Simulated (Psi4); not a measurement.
**CAM-B3LYP/def2-SVP run of TiH4O4 (SMILES O[Ti](O)(O)O)**

What is the vertical ionisation energy of TiH4O4 at CAM-B3LYP/def2-SVP? 

Program for the calculation: Psi4 1.11.

### Step 1. Starting point

The species is TiH4O4 (9 atoms), meant as a singlet with charge 0. As SMILES, `O[Ti](O)(O)O`. The coordinates come from a PBE0-D4/def2-TZVP relaxation. This is one conformer, not always the lowest.

Bond lengths: O1–Ti2 1.801 Å, Ti2–O3 1.801 Å, Ti2–O4 1.801 Å, Ti2–O5 1.801 Å, O1–H6 0.958 Å, O3–H7 0.958 Å, O4–H8 0.958 Å, O5–H9 0.958 Å. Angles: O1–Ti2–O3 108.5°, O1–Ti2–O4 109.9°, O1–Ti2–O5 110.0°, O3–Ti2–O4 110.0°, O3–Ti2–O5 109.9°, O4–Ti2–O5 108.5°, Ti2–O1–H6 129.5°, Ti2–O3–H7 129.5°, Ti2–O4–H8 129.5°, Ti2–O5–H9 129.6°.

### Step 2. The energy at CAM-B3LYP/def2-SVP

h4o4ti.in reads:

```
memory 2200 mb

molecule geom {
  0 1
  O
  Ti 1 r2
  O 2 r3 1 a3
  O 2 r4 1 a4 3 d4
  O 2 r5 1 a5 3 d5
  H 1 r6 2 a6 5 d6
  H 3 r7 2 a7 5 d7
  H 4 r8 2 a8 5 d8
  H 5 r9 2 a9 1 d9

  r2 = 1.801112
  r3 = 1.801132
  a3 = 108.51658
  r4 = 1.80113
  a4 = 109.94322
  d4 = -120.28766
  r5 = 1.801072
  a5 = 109.95917
  d5 = 120.28951
  r6 = 0.957898
  a6 = 129.53955
  d6 = -107.41344
  r7 = 0.9579
  a7 = 129.52252
  d7 = 12.02865
  r8 = 0.957948
  a8 = 129.54218
  d8 = -132.29936
  r9 = 0.957931
  a9 = 129.57975
  d9 = -11.98708
  symmetry c1
}

set globals {
  basis def2-SVP
  puream true
  e_convergence 1e-09
  d_convergence 1e-08
  scf_type pk
  dft_radial_points 99
  dft_spherical_points 590
}

e_tot, wfn = energy('cam-b3lyp', return_wfn=True)
oeprop(wfn, 'MAYER_INDICES', 'QUADRUPOLE', 'WIBERG_LOWDIN_INDICES', title='CAM-B3LYP')
```

Run with:

```
$ psi4 -n 1 h4o4ti.in h4o4ti.out
```

h4o4ti.out (excerpt; [...] marks lines left out):

```text
[...]
  Running in c1 symmetry.
[...]
  Nuclear repulsion =  327.335103363792427
[...]
  Multiplicity = 1
[...]
  Nalpha       = 29
  Nbeta        = 29
[...]
    Number of basis functions: 107
[...]
   @RKS iter   1: -1151.73028973530518   -9.08336e-01   1.34554e-02 ADIIS/DIIS
[...]
   @RKS iter  13: -1152.57132509068765   -1.70530e-11   5.24366e-09 DIIS
[...]
    Orbital Energies [Eh]
    ---------------------
    Doubly Occupied:
       1A   -179.014645     2A    -20.052991     3A    -19.193900
       4A    -19.193861     5A    -19.193840     6A    -19.193834
       7A    -16.772327     8A    -16.771825     9A    -16.771825
      10A     -2.504472    11A     -1.616191    12A     -1.614470
      13A     -1.614465    14A     -1.027181    15A     -1.015921
      16A     -1.015489    17A     -1.015481    18A     -0.547606
      19A     -0.547135    20A     -0.547116    21A     -0.542956
      22A     -0.425866    23A     -0.417432    24A     -0.408518
      25A     -0.397883    26A     -0.397878    27A     -0.368680
      28A     -0.367613    29A     -0.367599
[...]
  @RKS Final Energy: -1152.57132509068765
   => Energetics <=
    Nuclear Repulsion Energy =            327.3351033637924274
    One-Electron Energy =               -2233.3603758823364842
    Two-Electron Energy =                 812.3792574050096391
    DFT Exchange-Correlation Energy =     -58.9253099771531410
    Empirical Dispersion Energy =           0.0000000000000000
    VV10 Nonlocal Energy =                  0.0000000000000000
    Total Energy =                      -1152.5713250906876510
[...]
 Multipole Moments:
 ------------------------------------------------------------------------------------
     Multipole            Electronic (a.u.)      Nuclear  (a.u.)        Total (a.u.)
 ------------------------------------------------------------------------------------
 L = 1.  Multiply by 2.5417464519 to convert [e a0] to [Debye]
 Dipole X            :          0.0004513           -0.0002321            0.0002193
 Dipole Y            :          0.0000327            0.0006527            0.0006854
 Dipole Z            :         -0.0003504            0.0007683            0.0004179
 Magnitude           :                                                    0.0008322
 L = 2.  Multiply by 1.3450342976 to convert [e a0^2] to [Debye ang]
 Quadrupole XX       :       -183.5963083          160.3178374          -23.2784709
 Quadrupole XY       :          0.0062576           -0.0030570            0.0032006
[...]
```

Wall time 43 s (1 thread of AMD EPYC 7R43 (Zen 3), shared host); peak memory 1.1 GiB.

### Step 3. The doublet cation at the same level

job.py reads:

```python
import psi4

psi4.set_memory('2200 MB')
psi4.set_num_threads(1)
psi4.set_output_file('psi4.out', False)

molecule = psi4.geometry("""
1 2
O     -0.125250     1.268390    -1.272730
Ti     0.000070     0.000090    -0.000050
O      1.651710    -0.715310    -0.066120
O     -1.235630    -1.279200    -0.283830
O     -0.290490     0.726280     1.622320
H     -0.813470     1.413950    -1.922910
H      2.270980    -0.885970     0.644480
H     -1.123140    -2.176250    -0.600550
H     -0.334770     1.648010     1.879390
symmetry c1
no_reorient
no_com
""")

psi4.set_options({
    'basis': 'def2-SVP',
    'reference': 'uks',
    'puream': True,
    'e_convergence': 1e-09,
    'd_convergence': 1e-08,
    'scf_type': 'pk',
    'dft_radial_points': 99,
    'dft_spherical_points': 590,
    'maxiter': 100,
})

energy_value, wavefunction = psi4.energy('cam-b3lyp', molecule=molecule, return_wfn=True)
psi4.oeprop(wavefunction, 'LOWDIN_CHARGES', 'QUADRUPOLE', 'WIBERG_LOWDIN_INDICES')
print(f'cam-b3lyp energy: {energy_value:.10f} Eh')
```

Run with:

```
$ python job.py
```

psi4.out (excerpt; [...] marks lines left out):

```text
[...]
  Running in c1 symmetry.
[...]
  Nuclear repulsion =  327.335093136810883
[...]
  Multiplicity = 2
[...]
  Nalpha       = 29
  Nbeta        = 28
[...]
    Number of basis functions: 107
[...]
   @UKS iter   1: -1151.51465463151044   -6.89892e-01   1.13188e-02 DIIS/ADIIS
[...]
   @UKS iter  61: -1152.16578307430336   -2.06910e-11   9.20155e-09 DIIS
[...]
   @S^2 Observed:                7.960803775E-01
[...]
  @UKS Final Energy: -1152.16578307430336
   => Energetics <=
    Nuclear Repulsion Energy =            327.3350931368108832
    One-Electron Energy =               -2219.0401806621771357
    Two-Electron Energy =                 798.2148426382434536
    DFT Exchange-Correlation Energy =     -58.6755381871803650
    Empirical Dispersion Energy =           0.0000000000000000
    VV10 Nonlocal Energy =                  0.0000000000000000
    Total Energy =                      -1152.1657830743031354
[...]
 Multipole Moments:
 ------------------------------------------------------------------------------------
     Multipole            Electronic (a.u.)      Nuclear  (a.u.)        Total (a.u.)
 ------------------------------------------------------------------------------------
 L = 1.  Multiply by 2.5417464519 to convert [e a0] to [Debye]
 Dipole X            :          0.7272505            0.0072943            0.7345449
 Dipole Y            :          0.2602947            0.0056692            0.2659639
 Dipole Z            :         -0.6373558           -0.0067463           -0.6441022
 Magnitude           :                                                    1.0125021
 L = 2.  Multiply by 1.3450342976 to convert [e a0^2] to [Debye ang]
 Quadrupole XX       :       -171.6155020          150.1011164          -21.5143856
 Quadrupole XY       :          0.3854469           -3.6973894           -3.3119425
[...]
```

The script printed:

```text
cam-b3lyp energy: -1152.1657830743 Eh
```

Run time: 4.6 min. Hardware: 1 thread of AMD EPYC 7R43 (Zen 3), shared host; peak memory 1.1 GiB.

### Step 4. Results

Level: CAM-B3LYP/def2-SVP.

| quantity | value |
| --- | --- |
| singlet TiH4O4: total energy | -1152.57133 Eh |
| singlet TiH4O4: dipole moment | 0.00 D |
| singlet TiH4O4: HOMO energy | -10.00 eV |
| singlet TiH4O4: LUMO energy | 0.31 eV |
| singlet TiH4O4: HOMO–LUMO gap | 10.32 eV |
| doublet cation: total energy | -1152.16578 Eh |
| doublet cation: HOMO energy (highest over α and β) | -15.56 eV |
| doublet cation: LUMO energy (lowest over α and β) | -12.08 eV |
| doublet cation: ⟨S²⟩ | 0.796 |
| vertical ionisation energy (to the doublet cation) | 11.035 eV |

In words: The vertical ionisation energy comes to 11.04 eV (254 kcal/mol). The negative HOMO energy of the first species, 10.00 eV, lies 1.03 eV below that difference.
